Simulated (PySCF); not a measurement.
# From one method to the next for Ra⁺, part 3 of 4

PySCF 2.14.0; each run moves one setting of the base script, with the edits that it forces. Earlier steps stand in the parts before.

## (6) M06l (UKS)

Edit 4 changes functional: none (Hartree–Fock) → m06l; SCF type: UHF → UKS; step after the SCF: mp2 → analyze.

input.py reads:

```python
from pyscf import gto, dft

mol = gto.M(
    atom='Ra 0 0 0',
    basis='jorge-tzp-dkh',
    charge=1,
    spin=1,
    verbose=4,
)
mf = dft.UKS(mol, xc='m06l')
mf = mf.sfx2c1e()
mf.kernel()
mf.analyze()
print('orbital energies (hartree):', [e[max(0, n-3):n+3].round(4) for e, n in zip(mf.mo_energy, mol.nelec)])
```

Run with:

```console
$ python input.py
```

The program printed:

```text
[... 36 set-up lines left out, the same as in an earlier log ...]
XC functionals = m06l
    Y. Zhao and D. G. Truhlar.,  J. Chem. Phys. 125, 194101 (2006)
    Y. Zhao and D. G. Truhlar.,  J. Chem. Phys. 125, 194101 (2006)
    Y. Zhao and D. G. Truhlar.,  Theor. Chem. Acc. 120, 215 (2008)
[... 15 set-up lines left out, the same as in an earlier log ...]
init E= -24939.788033936
[... the frontier-level lines of each cycle are left out ...]

cycle= 1 E= -24953.5821990002  delta_E= -13.8  |g|= 0.72  |ddm|= 2.65
cycle= 2 E= -24953.6025072175  delta_E= -0.0203  |g|= 0.172  |ddm|= 1.59
cycle= 3 E= -24953.6097404621  delta_E= -0.00723  |g|= 0.0575  |ddm|= 0.85
cycle= 4 E= -24953.6108522494  delta_E= -0.00111  |g|= 0.00166  |ddm|= 0.251
cycle= 5 E= -24953.6108534776  delta_E= -1.23e-06  |g|= 4.57e-05  |ddm|= 0.00949
cycle= 6 E= -24953.6108534796  delta_E= -1.97e-09  |g|= 3.74e-06  |ddm|= 0.000525
cycle= 7 E= -24953.6108534796  delta_E= -7.28e-12  |g|= 7.16e-07  |ddm|= 0.000156
Extra cycle  E= -24953.6108534796  delta_E= -2.91e-11  |g|= 4.31e-07  |ddm|= 2.76e-05
converged SCF energy = -24953.6108534796  <S^2> = 0.75002196  2S+1 = 2.000022
**** SCF Summaries ****
Total Energy =                      -24953.610853479607613
Nuclear Repulsion Energy =               0.000000000000000
One-electron Energy =               -33841.648977318509424
Two-electron Energy =                 8888.038123838901811
Two-electron Coulomb Energy =         9331.171070667380263
DFT Exchange-Correlation Energy =     -443.132946828479248
**** MO energy ****
                             alpha | beta                alpha | beta
MO #1   energy= -3821.63284926192  | -3821.63261024091  occ= 1 | 1
MO #2   energy= -703.331911280794  | -703.331825851143  occ= 1 | 1
MO #3   energy= -599.286605557475  | -599.286496594727  occ= 1 | 1
MO #4   energy= -599.286605557467  | -599.286496594717  occ= 1 | 1
MO #5   energy= -599.286605557451  | -599.286496594705  occ= 1 | 1
MO #6   energy= -176.002570931462  | -176.002506719266  occ= 1 | 1
MO #7   energy= -146.447397552009  | -146.447321656761  occ= 1 | 1
MO #8   energy= -146.447397551984  | -146.447321656736  occ= 1 | 1
MO #9   energy= -146.447397551966  | -146.447321656718  occ= 1 | 1
MO #10  energy= -116.967817829298  | -116.967699618574  occ= 1 | 1
MO #11  energy= -116.967817829295  | -116.967699618572  occ= 1 | 1
MO #12  energy= -116.967817829288  | -116.967699618564  occ= 1 | 1
MO #13  energy= -116.967817829287  | -116.967699618563  occ= 1 | 1
MO #14  energy= -116.967817829284  | -116.96769961856   occ= 1 | 1
MO #15  energy= -43.9502023903478  | -43.9498721679211  occ= 1 | 1
MO #16  energy= -34.0764815258696  | -34.0761419365085  occ= 1 | 1
MO #17  energy= -34.0764815254676  | -34.076141936106   occ= 1 | 1
MO #18  energy= -34.0764815251987  | -34.0761419358377  occ= 1 | 1
MO #19  energy= -21.8351657017705  | -21.8348446631826  occ= 1 | 1
MO #20  energy= -21.8351657017383  | -21.8348446631507  occ= 1 | 1
MO #21  energy= -21.8351657017342  | -21.834844663144   occ= 1 | 1
MO #22  energy= -21.8351657017185  | -21.8348446631297  occ= 1 | 1
MO #23  energy= -21.8351657016294  | -21.8348446630406  occ= 1 | 1
MO #24  energy= -11.0511892473541  | -11.0507959068737  occ= 1 | 1
MO #25  energy= -11.0511892473426  | -11.0507959068618  occ= 1 | 1
MO #26  energy= -11.0511892473344  | -11.0507959068552  occ= 1 | 1
MO #27  energy= -11.051189247327   | -11.0507959068517  occ= 1 | 1
MO #28  energy= -11.0511892473265  | -11.0507959068465  occ= 1 | 1
MO #29  energy= -11.0511892473189  | -11.0507959068394  occ= 1 | 1
MO #30  energy= -11.0511892472924  | -11.0507959068121  occ= 1 | 1
MO #31  energy= -9.27992635525304  | -9.27956899883877  occ= 1 | 1
MO #32  energy= -6.44410324193205  | -6.44352953232987  occ= 1 | 1
MO #33  energy= -6.44410324190181  | -6.44352953229901  occ= 1 | 1
MO #34  energy= -6.4441032418547   | -6.44352953225172  occ= 1 | 1
MO #35  energy= -2.66818908117452  | -2.66684844262517  occ= 1 | 1
MO #36  energy= -2.66818908113387  | -2.6668484425833   occ= 1 | 1
MO #37  energy= -2.66818908113153  | -2.66684844258064  occ= 1 | 1
MO #38  energy= -2.6681890811127   | -2.66684844256257  occ= 1 | 1
MO #39  energy= -2.66818908110196  | -2.66684844255222  occ= 1 | 1
MO #40  energy= -1.45948314587395  | -1.45816012197427  occ= 1 | 1
MO #41  energy= -0.834515483443602 | -0.834282413803046 occ= 1 | 1
MO #42  energy= -0.834515483428987 | -0.834282413787758 occ= 1 | 1
MO #43  energy= -0.834515483423268 | -0.834282413781364 occ= 1 | 1
MO #44  energy= -0.280202677016506 | -0.177051295153187 occ= 1 | 0
MO #45  energy= -0.184357199607763 | -0.174223648268693 occ= 0 | 0
MO #46  energy= -0.184357199601454 | -0.174223648260203 occ= 0 | 0
MO #47  energy= -0.18435719959694  | -0.174223648254723 occ= 0 | 0
MO #48  energy= -0.184357199592179 | -0.174223648251202 occ= 0 | 0
MO #49  energy= -0.184357199585233 | -0.174223648243424 occ= 0 | 0
MO #50  energy= -0.0924741368178843 | 0.0774458432806213 occ= 0 | 0
MO #51  energy= 0.1874476027689    | 0.183707631211946  occ= 0 | 0
MO #52  energy= 0.18744760277763   | 0.183707631218303  occ= 0 | 0
MO #53  energy= 0.187447602791524  | 0.183707631237348  occ= 0 | 0
MO #54  energy= 0.375760255899439  | 0.385762509425908  occ= 0 | 0
MO #55  energy= 0.375760255902314  | 0.385762509432377  occ= 0 | 0
MO #56  energy= 0.375760255905825  | 0.385762509433804  occ= 0 | 0
MO #57  energy= 0.375760255912811  | 0.385762509440734  occ= 0 | 0
MO #58  energy= 0.375760255928256  | 0.38576250945436   occ= 0 | 0
MO #59  energy= 0.503058879212068  | 0.531784328677549  occ= 0 | 0
MO #60  energy= 0.827327113384616  | 0.831086511095405  occ= 0 | 0
MO #61  energy= 0.827327113424045  | 0.831086511133136  occ= 0 | 0
MO #62  energy= 0.827327113436111  | 0.831086511147116  occ= 0 | 0
MO #63  energy= 0.827327113437308  | 0.831086511148761  occ= 0 | 0
MO #64  energy= 0.827327113443975  | 0.831086511155155  occ= 0 | 0
MO #65  energy= 0.827327113448916  | 0.831086511159021  occ= 0 | 0
MO #66  energy= 0.827327113458059  | 0.831086511169007  occ= 0 | 0
MO #67  energy= 4122.31178661268   | 4122.3122927305    occ= 0 | 0

To work with the spin densities directly, `use mulliken_meta_spin()` only printing them here.

 ** Mulliken spin pop alpha/beta on meta-lowdin orthogonal AOs **
 ** Mulliken Spin Density (per AO)  **
spin_pop of  0 Ra 1s        0.00000
spin_pop of  0 Ra 2s        0.00000
spin_pop of  0 Ra 3s        0.00000
spin_pop of  0 Ra 4s        0.00000
spin_pop of  0 Ra 5s        0.00000
spin_pop of  0 Ra 6s       -0.00004
spin_pop of  0 Ra 7s        0.96943
spin_pop of  0 Ra 8s        0.02504
spin_pop of  0 Ra 9s        0.00064
spin_pop of  0 Ra 10s        0.00493
spin_pop of  0 Ra 2px      -0.00000
spin_pop of  0 Ra 2py      -0.00000
spin_pop of  0 Ra 2pz      -0.00000
spin_pop of  0 Ra 3px       0.00000
spin_pop of  0 Ra 3py       0.00000
spin_pop of  0 Ra 3pz       0.00000
spin_pop of  0 Ra 4px      -0.00000
spin_pop of  0 Ra 4py      -0.00000
spin_pop of  0 Ra 4pz      -0.00000
spin_pop of  0 Ra 5px       0.00000
spin_pop of  0 Ra 5py       0.00000
spin_pop of  0 Ra 5pz       0.00000
spin_pop of  0 Ra 6px       0.00003
spin_pop of  0 Ra 6py       0.00003
spin_pop of  0 Ra 6pz       0.00003
spin_pop of  0 Ra 7px      -0.00003
spin_pop of  0 Ra 7py      -0.00003
spin_pop of  0 Ra 7pz      -0.00003
spin_pop of  0 Ra 3dxy      0.00000
spin_pop of  0 Ra 3dyz      0.00000
spin_pop of  0 Ra 3dz^2     0.00000
spin_pop of  0 Ra 3dxz      0.00000
spin_pop of  0 Ra 3dx2-y2    0.00000
spin_pop of  0 Ra 4dxy      0.00000
spin_pop of  0 Ra 4dyz      0.00000
spin_pop of  0 Ra 4dz^2     0.00000
spin_pop of  0 Ra 4dxz      0.00000
spin_pop of  0 Ra 4dx2-y2    0.00000
spin_pop of  0 Ra 5dxy      0.00001
spin_pop of  0 Ra 5dyz      0.00001
spin_pop of  0 Ra 5dz^2     0.00001
spin_pop of  0 Ra 5dxz      0.00001
spin_pop of  0 Ra 5dx2-y2    0.00001
spin_pop of  0 Ra 6dxy     -0.00000
spin_pop of  0 Ra 6dyz     -0.00000
spin_pop of  0 Ra 6dz^2    -0.00000
spin_pop of  0 Ra 6dxz     -0.00000
spin_pop of  0 Ra 6dx2-y2   -0.00000
spin_pop of  0 Ra 7dxy     -0.00001
spin_pop of  0 Ra 7dyz     -0.00001
spin_pop of  0 Ra 7dz^2    -0.00001
spin_pop of  0 Ra 7dxz     -0.00001
spin_pop of  0 Ra 7dx2-y2   -0.00001
spin_pop of  0 Ra 4f-3      0.00000
spin_pop of  0 Ra 4f-2      0.00000
spin_pop of  0 Ra 4f-1      0.00000
spin_pop of  0 Ra 4f+0      0.00000
spin_pop of  0 Ra 4f+1      0.00000
spin_pop of  0 Ra 4f+2      0.00000
spin_pop of  0 Ra 4f+3      0.00000
spin_pop of  0 Ra 5f-3     -0.00000
spin_pop of  0 Ra 5f-2     -0.00000
spin_pop of  0 Ra 5f-1     -0.00000
spin_pop of  0 Ra 5f+0     -0.00000
spin_pop of  0 Ra 5f+1     -0.00000
spin_pop of  0 Ra 5f+2     -0.00000
spin_pop of  0 Ra 5f+3     -0.00000
 ** Mulliken Spin Density (per atom)  **
spin density of  0 Ra =      1.00000
 ** Mulliken pop alpha/beta on meta-lowdin orthogonal AOs **
 ** Mulliken pop       alpha | beta **
pop of  0 Ra 1s        1.00000 | 1.00000
pop of  0 Ra 2s        0.99980 | 0.99980
pop of  0 Ra 3s        0.99985 | 0.99985
pop of  0 Ra 4s        0.99985 | 0.99985
pop of  0 Ra 5s        0.99987 | 0.99987
pop of  0 Ra 6s        0.99963 | 0.99967
pop of  0 Ra 7s        0.96952 | 0.00009
pop of  0 Ra 8s        0.02519 | 0.00015
pop of  0 Ra 9s        0.00090 | 0.00026
pop of  0 Ra 10s        0.00540 | 0.00047
pop of  0 Ra 2px       1.00000 | 1.00000
pop of  0 Ra 2py       1.00000 | 1.00000
pop of  0 Ra 2pz       1.00000 | 1.00000
pop of  0 Ra 3px       1.00000 | 1.00000
pop of  0 Ra 3py       1.00000 | 1.00000
pop of  0 Ra 3pz       1.00000 | 1.00000
pop of  0 Ra 4px       1.00000 | 1.00000
pop of  0 Ra 4py       1.00000 | 1.00000
pop of  0 Ra 4pz       1.00000 | 1.00000
pop of  0 Ra 5px       0.99995 | 0.99995
pop of  0 Ra 5py       0.99995 | 0.99995
pop of  0 Ra 5pz       0.99995 | 0.99995
pop of  0 Ra 6px       0.99977 | 0.99974
pop of  0 Ra 6py       0.99977 | 0.99974
pop of  0 Ra 6pz       0.99977 | 0.99974
pop of  0 Ra 7px       0.00028 | 0.00031
pop of  0 Ra 7py       0.00028 | 0.00031
pop of  0 Ra 7pz       0.00028 | 0.00031
pop of  0 Ra 3dxy      1.00000 | 1.00000
pop of  0 Ra 3dyz      1.00000 | 1.00000
pop of  0 Ra 3dz^2     1.00000 | 1.00000
pop of  0 Ra 3dxz      1.00000 | 1.00000
pop of  0 Ra 3dx2-y2    1.00000 | 1.00000
pop of  0 Ra 4dxy      0.99995 | 0.99995
pop of  0 Ra 4dyz      0.99995 | 0.99995
pop of  0 Ra 4dz^2     0.99995 | 0.99995
pop of  0 Ra 4dxz      0.99995 | 0.99995
pop of  0 Ra 4dx2-y2    0.99995 | 0.99995
pop of  0 Ra 5dxy      0.99943 | 0.99942
pop of  0 Ra 5dyz      0.99943 | 0.99942
pop of  0 Ra 5dz^2     0.99943 | 0.99942
pop of  0 Ra 5dxz      0.99943 | 0.99942
pop of  0 Ra 5dx2-y2    0.99943 | 0.99942
pop of  0 Ra 6dxy      0.00011 | 0.00011
pop of  0 Ra 6dyz      0.00011 | 0.00011
pop of  0 Ra 6dz^2     0.00011 | 0.00011
pop of  0 Ra 6dxz      0.00011 | 0.00011
pop of  0 Ra 6dx2-y2    0.00011 | 0.00011
pop of  0 Ra 7dxy      0.00050 | 0.00052
pop of  0 Ra 7dyz      0.00050 | 0.00052
pop of  0 Ra 7dz^2     0.00050 | 0.00052
pop of  0 Ra 7dxz      0.00050 | 0.00052
pop of  0 Ra 7dx2-y2    0.00050 | 0.00052
pop of  0 Ra 4f-3      0.99992 | 0.99992
pop of  0 Ra 4f-2      0.99992 | 0.99992
pop of  0 Ra 4f-1      0.99992 | 0.99992
pop of  0 Ra 4f+0      0.99992 | 0.99992
pop of  0 Ra 4f+1      0.99992 | 0.99992
pop of  0 Ra 4f+2      0.99992 | 0.99992
pop of  0 Ra 4f+3      0.99992 | 0.99992
pop of  0 Ra 5f-3      0.00008 | 0.00008
pop of  0 Ra 5f-2      0.00008 | 0.00008
pop of  0 Ra 5f-1      0.00008 | 0.00008
pop of  0 Ra 5f+0      0.00008 | 0.00008
pop of  0 Ra 5f+1      0.00008 | 0.00008
pop of  0 Ra 5f+2      0.00008 | 0.00008
pop of  0 Ra 5f+3      0.00008 | 0.00008
In total            44.00000 | 43.00000
 ** Mulliken atomic charges   ( Nelec_alpha | Nelec_beta ) **
charge of  0Ra =      1.00000  (    44.00000     43.00000 )
Dipole moment(X, Y, Z, Debye): -0.00000,  0.00000, -0.00000
orbital energies (hartree): [array([-0.8345, -0.8345, -0.2802, -0.1844, -0.1844, -0.1844]), array([-0.8343, -0.8343, -0.8343, -0.1771, -0.1742, -0.1742])]
```

Wall time 6 s (1 thread, shared host).

This run: E(SCF) = -24953.610853 Eh, 7 cycles, ⟨S²⟩ = 0.750.

(Continued in part 4 of 4.)
